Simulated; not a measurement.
# GdPd (CrB type): zero-pressure volume and bulk modulus with PBE + D3(BJ)-ATM

What volume and stiffness does PBE + D3(BJ)-ATM with U = 6 eV on Gd 4f give for GdPd (CrB type)?

Program: an electronic-structure code. Level of theory: DFT PBE + D3(BJ)-ATM with U = 6 eV on Gd 4f, scalar-relativistic, plane waves, PAW. These are calculated values, not measurements.

10 further runs of the same task are left out: 8 that didn't finish, 2 set aside as unsound or not needed.

### 1 The system as given

It takes space group Cmcm (No. 63, orthorhombic). The conventional cell has a = 3.724 Å, b = 10.592 Å, c = 4.545 Å, α = 90.00°, β = 90.00°, γ = 90.00°. Gd (site symmetry m2m) has 7 Pd at 2.92 to 3.02 Å as nearest neighbours. Around Pd (site symmetry m2m) lie 2 Pd at 2.91 Å and 7 Gd at 2.92 to 3.02 Å.

Structure file:

```
CELL_PARAMETERS angstrom
1.86180 -5.29602 0.00000
1.86180 5.29602 0.00000
0.00000 0.00000 4.54504
ATOMIC_POSITIONS crystal
Gd 0.86128 0.13872 0.25000
Gd 0.13872 0.86128 0.75000
Pd 0.58576 0.41424 0.25000
Pd 0.41424 0.58576 0.75000
```

At PBE+U (U_eff = 6 eV on Gd 4f), an earlier run found 3.60 GPa for this cell of 22.407 Å³/atom (8×8×8 mesh), no gap, moments in the atoms' spheres Gd 7.11 μB. The cell is compressed at this level.

### 2 At the given cell

Contents of input.yaml:

```yaml
crystal:
  lattice:
    - [1.8617996188, -5.29601564, 0.0]
    - [1.8617996188, 5.29601564, 0.0]
    - [0.0, 0.0, 4.5450360093]
  atoms:
    - { symbol: Gd, position: [0.8612808344, 0.1387191656, 0.25], spin: 7.82 }
    - { symbol: Gd, position: [0.1387191656, 0.8612808344, 0.75], spin: 7.82 }
    - { symbol: Pd, position: [0.5857625399, 0.4142374601, 0.25] }
    - { symbol: Pd, position: [0.4142374601, 0.5857625399, 0.75] }
basis:
  ecutwfc: 420
  ecutrho_ratio: 4
kpoints:
  mp_grid: { grid: [8, 8, 8] }
hamiltonian:
  xc: pbe
  dispersion: d3bjatm
  hubbard: { sites: [{ species: Gd, l: f, u_eff: 6.0 }] }
scf:
  occupations: { method: gaussian, width: 0.05 }
  lower_state_search: "off"
output:
  forces: true
  stress: true
  eigenvalues: true
  populations: true
magnetization:
  spin_polarized: true
relax:
  f_tol: 0.02
  max_steps: 40
  cell: { stress_tol: 0.2, fix: [volume] }
checkpoint:
  read: start.run
  write: ck
  compress: false
  write_wavefunctions: false
  write_every: 100000
```

start.run holds the state of a PBE+U run on this cell.

The run is started by

```sh
$ dft run input.yaml --threads 4 --pin off --max-ram 6144MiB --backend cpu --events-out ev --progress --plain --runs-dir out
```

The log of the run:

```text
Warning: checkpoint.read: spin seed differs: saved 9a308b09a1a2…, current 2f31db7ce668…; the loaded state replaces the seed-built initial guess (but the starting_ns of a DFT+U solve that opens without the state's occupation matrices), so the run may converge into the producing seed's basin, or, where the symmetry group that follows from this deck's starting moments and starting_ns does not hold the saved magnetisation, lose that magnetisation at its first build. Where atoms have moved since the state was saved, this difference can also decide whether moments are moved with them. A self-consistent run of this deck without the state starts from its starting moments and, under a DFT+U term, its starting_ns
Warning: RAYON_NUM_THREADS=4 ignored (pool sized by the plan → 4); use --threads N
Gd: projections on atomic orbitals take those of the free atom [Kr 4d10] 4f7 5s2 5p6 5d1 6s2, of charge +0.00 (hamiltonian.pseudopotentials.projection_atoms); the dataset's partial waves leave at most 2.5e-4 of an orbital's norm unspanned inside its sphere
Pd: projections on atomic orbitals take those of the free atom [Ar 3d10] 4s2 4p6 4d10, of charge +0.00 (hamiltonian.pseudopotentials.projection_atoms); the dataset's partial waves leave at most 1.0e-5 of an orbital's norm unspanned inside its sphere
Engine: dft, aarch64-unknown-linux-gnu
Pseudopotentials: kind: paw
Pseudopotential: Gd, paw, valence charge 18, recommended cutoff 420 eV (normal), Gd.paw
Pseudopotential: Pd, paw, valence charge 18, recommended cutoff 420 eV (normal), Pd.paw
Functional definition: PBE
  parameter kappa = 0.804
  parameter beta = 0.06672455060314922
  exchange = pbe_x(kappa = kappa, mu = beta*pi^2/3)
  correlation = pbe_c(beta = beta)
Crystal: 4 atoms, lattice volume = 89.629 Å³
Basis set: ecut = 420 eV, 1745 PW (Γ), exchange–correlation on 80×80×64 points (8 copies of the dense FFT grid, shifted against one another)
Bands: 53, of which v1, the nominal top of the filled ones, is band 36 counted from 1 (35 counted from 0)
Symmetry: 8 space group operations
Space group: Cmcm (ITA 63), of the structure as read, at distance tolerance 4.5e-5 Å
Magnetic group: BNS 63.457 (UNI 555), of the structure as read, at distance tolerance 4.5e-5 Å
k-points: 105 of 512
Non-local potential: Gd, projectors of the file, l = 0: 3, l = 1: 2, l = 2: 2, l = 3: 3
Non-local potential: Pd, projectors of the file, l = 0: 2, l = 1: 2, l = 2: 2, l = 3: 1
PAW form: soft (Blöchl's): semilocal exchange-correlation on the pseudo side does not see the compensation charge
PAW one-centre angular grid: Gd, 590 points (default); XC on 64 Gauss nodes
PAW one-centre angular grid: Pd, 590 points (default); XC on 64 Gauss nodes
Initial density: read from a saved state, or passed on in memory by an earlier SCF of this step, an earlier step, the calling program or the single point that the run made first
Starting moments: Σ|m| = 15.64 μB on 2 of 4 sites; this step starts from the density that it was given
Initial wavefunctions: pseudopotential atomic-orbital guess
Functional: x = pbe(κ = 0.804, μ = 0.2195149727645171), c = pbe(β = 0.06672455060314922)
iter 1 solved again at ethr=1.45e-8 eV; its pass at ethr=3.10e-3 eV (dr2=1.04e-5 eV) is discarded
SCF iter   1: F=—  HF=-32615.204596 eV  |F-HF|=—  |Δ(HF+E_count)|=         —  Δρ=3.28e-7 (↑3.28e-7 ↓3.22e-7)  dr2=2.78e-10  dr2_m=5.56e-12  M=14.702 μB ∫|m|=14.886 μB  β_m=0.30  ethr=1.45e-8  ⟨swp⟩=4.0  Hψ=76206  notcnv=0
eigensolver tolerance schedule: the retry pair's looser diagonalisation over-reported the residual by 37547.95 of it (diagonalisation noise at 0.21 of the residual, at the tolerance the schedule requests for it); recorded, not acted on — ethr = c·dr2/N_el stays at c = 1.0e-1
preconditioner: auto → Kerker (q_TF=auto, 2.631 Å⁻¹)  [metal: Δε(μ)=0.009 eV  Ē_g=11.856 eV  σ=0.050 eV  W_gap=0.10  n_scr=26 (ndim 8)  ℏωp=28.3 eV  f_vac=0.000  D(μ)=2.31/eV (n_scr^D=12)]
spin=Collinear: Kerker preconditioning applied to the charge; magnetization (m = ρ↑ − ρ↓) channel mixes plain (no charge-response kernel on spin).
SCF iter   2: F=-32615.204596 eV  HF=-32615.204596 eV  |F-HF|=4.18e-10  |Δ(HF+E_count)|=   1.46e-8  Δρ=2.30e-7 (↑2.30e-7 ↓2.22e-7)  dr2=9.72e-11  dr2_m=5.72e-12  M=14.702 μB ∫|m|=14.886 μB  ethr=1.00e-12  ⟨swp⟩=7.1  Hψ=39640  notcnv=0
SCF 1 converged in 2 iterations: F = -32615.204596 eV  dr2 = 9.72e-11
relax step   1: F+E_penalty+E_count = -32615.20459597 eV  Δ(F+E_penalty+E_count) = +0.000e0 eV  max|allowed force component| = 1.136e-2 eV/Å  Δτ_max = 0.0000 Å  P = +0.401 GPa  Ω = 89.629 Å³  fix = [volume]  reactions: volume +0.401 GPa  (2 SCF iters, dr2 threshold 1.00e-7 eV, accepted)
Initial density: handed on by an earlier stage of this run
Initial wavefunctions: pseudopotential atomic-orbital guess (no wavefunctions were taken with the density)
iter 1 solved again at ethr=1.45e-8 eV; its pass at ethr=3.10e-3 eV (dr2=1.05e-5 eV) is discarded
SCF iter   1: F=—  HF=-32615.204595 eV  |F-HF|=—  |Δ(HF+E_count)|=         —  Δρ=2.22e-7 (↑2.20e-7 ↓2.22e-7)  dr2=1.16e-10  dr2_m=3.10e-12  M=14.702 μB ∫|m|=14.886 μB  β_m=0.30  ethr=1.45e-8  ⟨swp⟩=4.0  Hψ=76193  notcnv=0
eigensolver tolerance schedule: the retry pair's looser diagonalisation over-reported the residual by 90488.14 of it (diagonalisation noise at 0.74 of the residual, at the tolerance the schedule requests for it); recorded, not acted on — ethr = c·dr2/N_el stays at c = 1.0e-1
spin=Collinear: Kerker preconditioning applied to the charge; magnetization (m = ρ↑ − ρ↓) channel mixes plain (no charge-response kernel on spin).
SCF iter   2: F=—  HF=-32615.204596 eV  |F-HF|=—  |Δ(HF+E_count)|=   6.65e-7  Δρ=2.18e-7 (↑2.18e-7 ↓1.74e-7)  dr2=8.45e-11  dr2_m=6.14e-12  M=14.702 μB ∫|m|=14.886 μB  β_m=0.34  ethr=1.00e-12  ⟨swp⟩=8.7  Hψ=52094  notcnv=0
SCF iter   3: F=-32615.204596 eV  HF=-32615.204596 eV  |F-HF|=8.00e-11  |Δ(HF+E_count)|=  1.16e-10  Δρ=1.58e-7 (↑1.58e-7 ↓1.32e-7)  dr2=5.67e-11  dr2_m=3.28e-12  M=14.702 μB ∫|m|=14.886 μB  ethr=1.00e-12  ⟨swp⟩=1.9  Hψ=25346  notcnv=0
SCF 2 converged in 3 iterations: F = -32615.204596 eV  dr2 = 5.67e-11
relax step   2: F+E_penalty+E_count = -32615.20459597 eV  Δ(F+E_penalty+E_count) = -1.055e-10 eV  max|allowed force component| = 1.136e-2 eV/Å  Δτ_max = 0.0000 Å  P = +0.401 GPa  Ω = 89.629 Å³  fix = [volume]  reactions: volume +0.401 GPa  stress off target by 9.77e-2 GPa on what of the cell is left free  SCF on the basis re-selected at this cell (its energy is not comparable with the rows above)  (3 SCF iters)
basis re-selected at this cell: Δ(F+E_penalty+E_count) = -1.055e-10 eV, ΔP = -0.000 GPa vs the last step (what re-selecting the basis moved, of the pressure what is left beyond the Pulay correction that the steps carried, after the strain that the cell walked since its last selection, with what the two solves' SCF thresholds leave and, on support functions, any second-order correction that the steps lacked; it is no measure of the basis error at this ecutwfc). This SCF's stress stands 9.77e-2 GPa from its target on what of the cell is left free (relax.cell.stress_tol is 2.00e-1 GPa) and its largest allowed force component is 1.14e-2 eV/Å (relax.f_tol is 2.00e-2 eV/Å): within both
SCF converged after 3 iterations
Magnetization: 14.7020 μB (43.3510 up, 28.6490 down)
Absolute magnetization: 14.8862 μB (∫|ρ↑−ρ↓|, with the PAW one-centre terms)
Spin contamination: 0.0284 ħ² per cell (⟨S²⟩ above its minimum at these occupations)
Per-site moments (μB) at R_I (Å): [(7.1066654009377945, 1.2037980873419543), (7.1066654009377945, 1.2037980873419543), (-0.026039535222909662, 1.2001621202212696), (-0.026039535222909457, 1.2001621202212696)]
Free energy (F): -32615.204596 eV
Harris-Foulkes:  -32615.204596 eV  (|F-HF|=8.00e-11)
Internal energy: -32615.201712 eV  (E = F + TS)
E sigma→0 (E₀):  -32615.203154 eV
Entropy (-TS):   -0.002884 eV (-0.721 meV/atom)
Fermi energy:    16.019132 eV
--- Per-component energies (eV) ---
  E_band       = -419.804492
  E_kinetic    = 1844.184144
  E_local      = -8249.812169  (includes V_loc(G=0)·N_el)
  E_nonlocal   = 1001.706313
  E_hartree    = 3412.939992
  E_xc         = -809.075712
  E_vxc        = -935.706468  (∫ρ·V_xc dr)
  E_hubbard    = 0.142628  (on-site DFT+U / exact-exchange correction)
  E_vhub       = -41.827925  (the Hubbard potential's part of the band-sum identity)
  E_paw        = -20396.019014  (= ΣΔE_a)
  E_vpaw       = -864.228414  (= ΣTr[D̂ρ^β])
  E_aug_tail   = 0.000400  (compensation charges beyond the density's cutoff)
  E_ewald      = -9417.332722
  E_disp       = -1.935570  (pairwise vdW)
  E_smearing   = -0.002884  (= −TS)
  E_closure    = 0.000000  (closes the sum)
  Σ components = -32615.204596   (vs F -32615.204596, Δ=0.00e0)
--- Forces (eV/Å), atoms counted from 1 ---
  atom   1  Gd     0.00000000     0.01135903     0.00000000
  atom   2  Gd     0.00000000    -0.01135903    -0.00000000
  atom   3  Pd     0.00000000    -0.00843175    -0.00000000
  atom   4  Pd     0.00000000     0.00843175     0.00000000
  max |Σ_I F_I| component: 1.73e-18 eV/Å
--- Stress (GPa, compression-positive) ---
        0.425659       0.000000       0.000000
        0.000000       0.302916      -0.000000
        0.000000      -0.000000       0.473348
  P = ⅓ Tr σ = 0.4006 GPa (4.006 kbar)
--- Band table (eV; the first three rows and the last of 210) ---
  k-point 0 ↑: bands = ["-68.7041", "-68.6956", "-34.4748", "-34.4716", "-34.4348", "-34.4097", "-34.4028", "-34.3985", "-29.4526", "-29.4155", "-7.0040", "-6.9047", "-6.7187", "-6.6755", "-6.6739", "-6.6571", "7.8099", "7.8197", "7.8298", "7.8329", "7.8389", "7.8538", "7.8586", "7.8615", "7.8705", "7.8736", "7.8821", "7.8869", "7.8890", "7.8940", "9.8110", "11.5034", "11.6869", "11.9007", "12.0866", "12.2927", "12.8743", "12.9918", "13.2390", "13.3727", "13.7887", "14.1114", "16.6628", "16.8880", "17.0842", "17.6681", "18.2080", "18.4473", "18.5514", "19.7186", "20.3975", "20.6048", "20.9058"]
  k-point 1 ↑: bands = ["-68.7038", "-68.6959", "-34.4754", "-34.4732", "-34.4322", "-34.4092", "-34.4035", "-34.3989", "-29.4507", "-29.4165", "-6.9914", "-6.9038", "-6.7173", "-6.6906", "-6.6873", "-6.6603", "7.8085", "7.8097", "7.8357", "7.8378", "7.8399", "7.8514", "7.8577", "7.8589", "7.8624", "7.8810", "7.8821", "7.8852", "7.8908", "7.8952", "9.9787", "11.4800", "11.7210", "11.9686", "12.2488", "12.3617", "12.7590", "13.1883", "13.1909", "13.3502", "13.6264", "14.2018", "16.5143", "16.7647", "17.0835", "17.5211", "18.0041", "18.1809", "18.4426", "20.0762", "20.2864", "20.6615", "20.8037"]
  k-point 2 ↑: bands = ["-68.7029", "-68.6968", "-34.4769", "-34.4765", "-34.4262", "-34.4080", "-34.4055", "-34.4001", "-29.4457", "-29.4195", "-6.9559", "-6.8981", "-6.7340", "-6.7212", "-6.7128", "-6.6692", "7.7964", "7.8067", "7.8368", "7.8434", "7.8469", "7.8470", "7.8498", "7.8607", "7.8622", "7.8754", "7.8765", "7.8815", "7.8994", "7.9016", "10.4551", "11.4973", "11.8588", "12.1478", "12.5009", "12.5439", "12.6962", "12.9182", "13.3024", "13.4092", "13.4501", "14.4900", "15.6570", "16.9558", "16.9612", "17.1281", "17.3616", "18.0112", "18.3957", "19.8826", "20.2702", "20.4688", "21.3370"]
  k-point 104 ↓: bands = ["-68.7381", "-68.7381", "-34.5213", "-34.5213", "-34.4539", "-34.4539", "-34.4419", "-34.4419", "-26.2875", "-26.2875", "-4.7924", "-4.7924", "-4.3593", "-4.3593", "-4.3276", "-4.3276", "12.2581", "12.2581", "12.3287", "12.3287", "12.5813", "12.5813", "13.0275", "13.0275", "13.3392", "13.3392", "13.4101", "13.4101", "15.5102", "15.5102", "18.1511", "18.1511", "18.6958", "18.6958", "19.0105", "19.0105", "19.1241", "19.1241", "19.1261", "19.1261", "19.1882", "19.1882", "19.2614", "19.2614", "19.2656", "19.2656", "19.5097", "19.5097", "19.5876", "19.5876", "20.8481", "20.8481", "22.0240"]
Occupation matrices written to <dir>
--- Relaxed structure (1 steps of the walk, 1 accepted, 1 SCFs on fresh bases) ---
  F+E_penalty+E_count = -32615.20459597 eV   max|allowed force component| = 1.136e-2 eV/Å   (the final SCF, on the basis selected at the relaxed cell)
  cell:  # Å, volume = 89.6292 Å³
    - [1.8617996188, -5.29601564, 0.0]
    - [1.8617996188, 5.29601564, 0.0]
    - [0.0, 0.0, 4.5450360093]
  atoms:
    - { symbol: Gd, position: [0.8612808344, 0.13871916560000003, 0.25] }
    - { symbol: Gd, position: [0.13871916560000003, 0.8612808344, 0.75] }
    - { symbol: Pd, position: [0.5857625398999999, 0.4142374601, 0.25] }
    - { symbol: Pd, position: [0.4142374601, 0.5857625398999999, 0.75] }
--- Löwdin populations: 4 sites ---
  site symbol       q [e]    m [muB]
     0     Gd     18.4250     7.3757
     1     Gd     18.4250     7.3757
     2     Pd     17.2638    -0.0420
     3     Pd     17.2638    -0.0420
  spilling = 0.008645 (of n_electrons = 72.000000)
```

It took 26 s on 4 threads of Arm Neoverse V1, shared host; peak memory 1.2 GiB.

How the relaxation went:

```csv
step,energy from step 1 (meV/atom),largest force component (eV/Å),pressure (GPa),volume (Å³/atom)
1,0.0,0.011,0.40,22.407
2,0.0,0.011,0.40,22.407
```

Step 1 is the start. Step 2 repeats the geometry before it on a plane-wave basis chosen anew for the final cell, which leaves the energy as it was. The run keeps the 8 symmetry operations that it found, so it can't reach a distortion that breaks them.

Result: volume 22.407 Å³/atom, pressure 0.40 GPa, a metal on this mesh, moments in the atoms' spheres Gd 7.11 μB.

(Continued in part 2 of 4.)
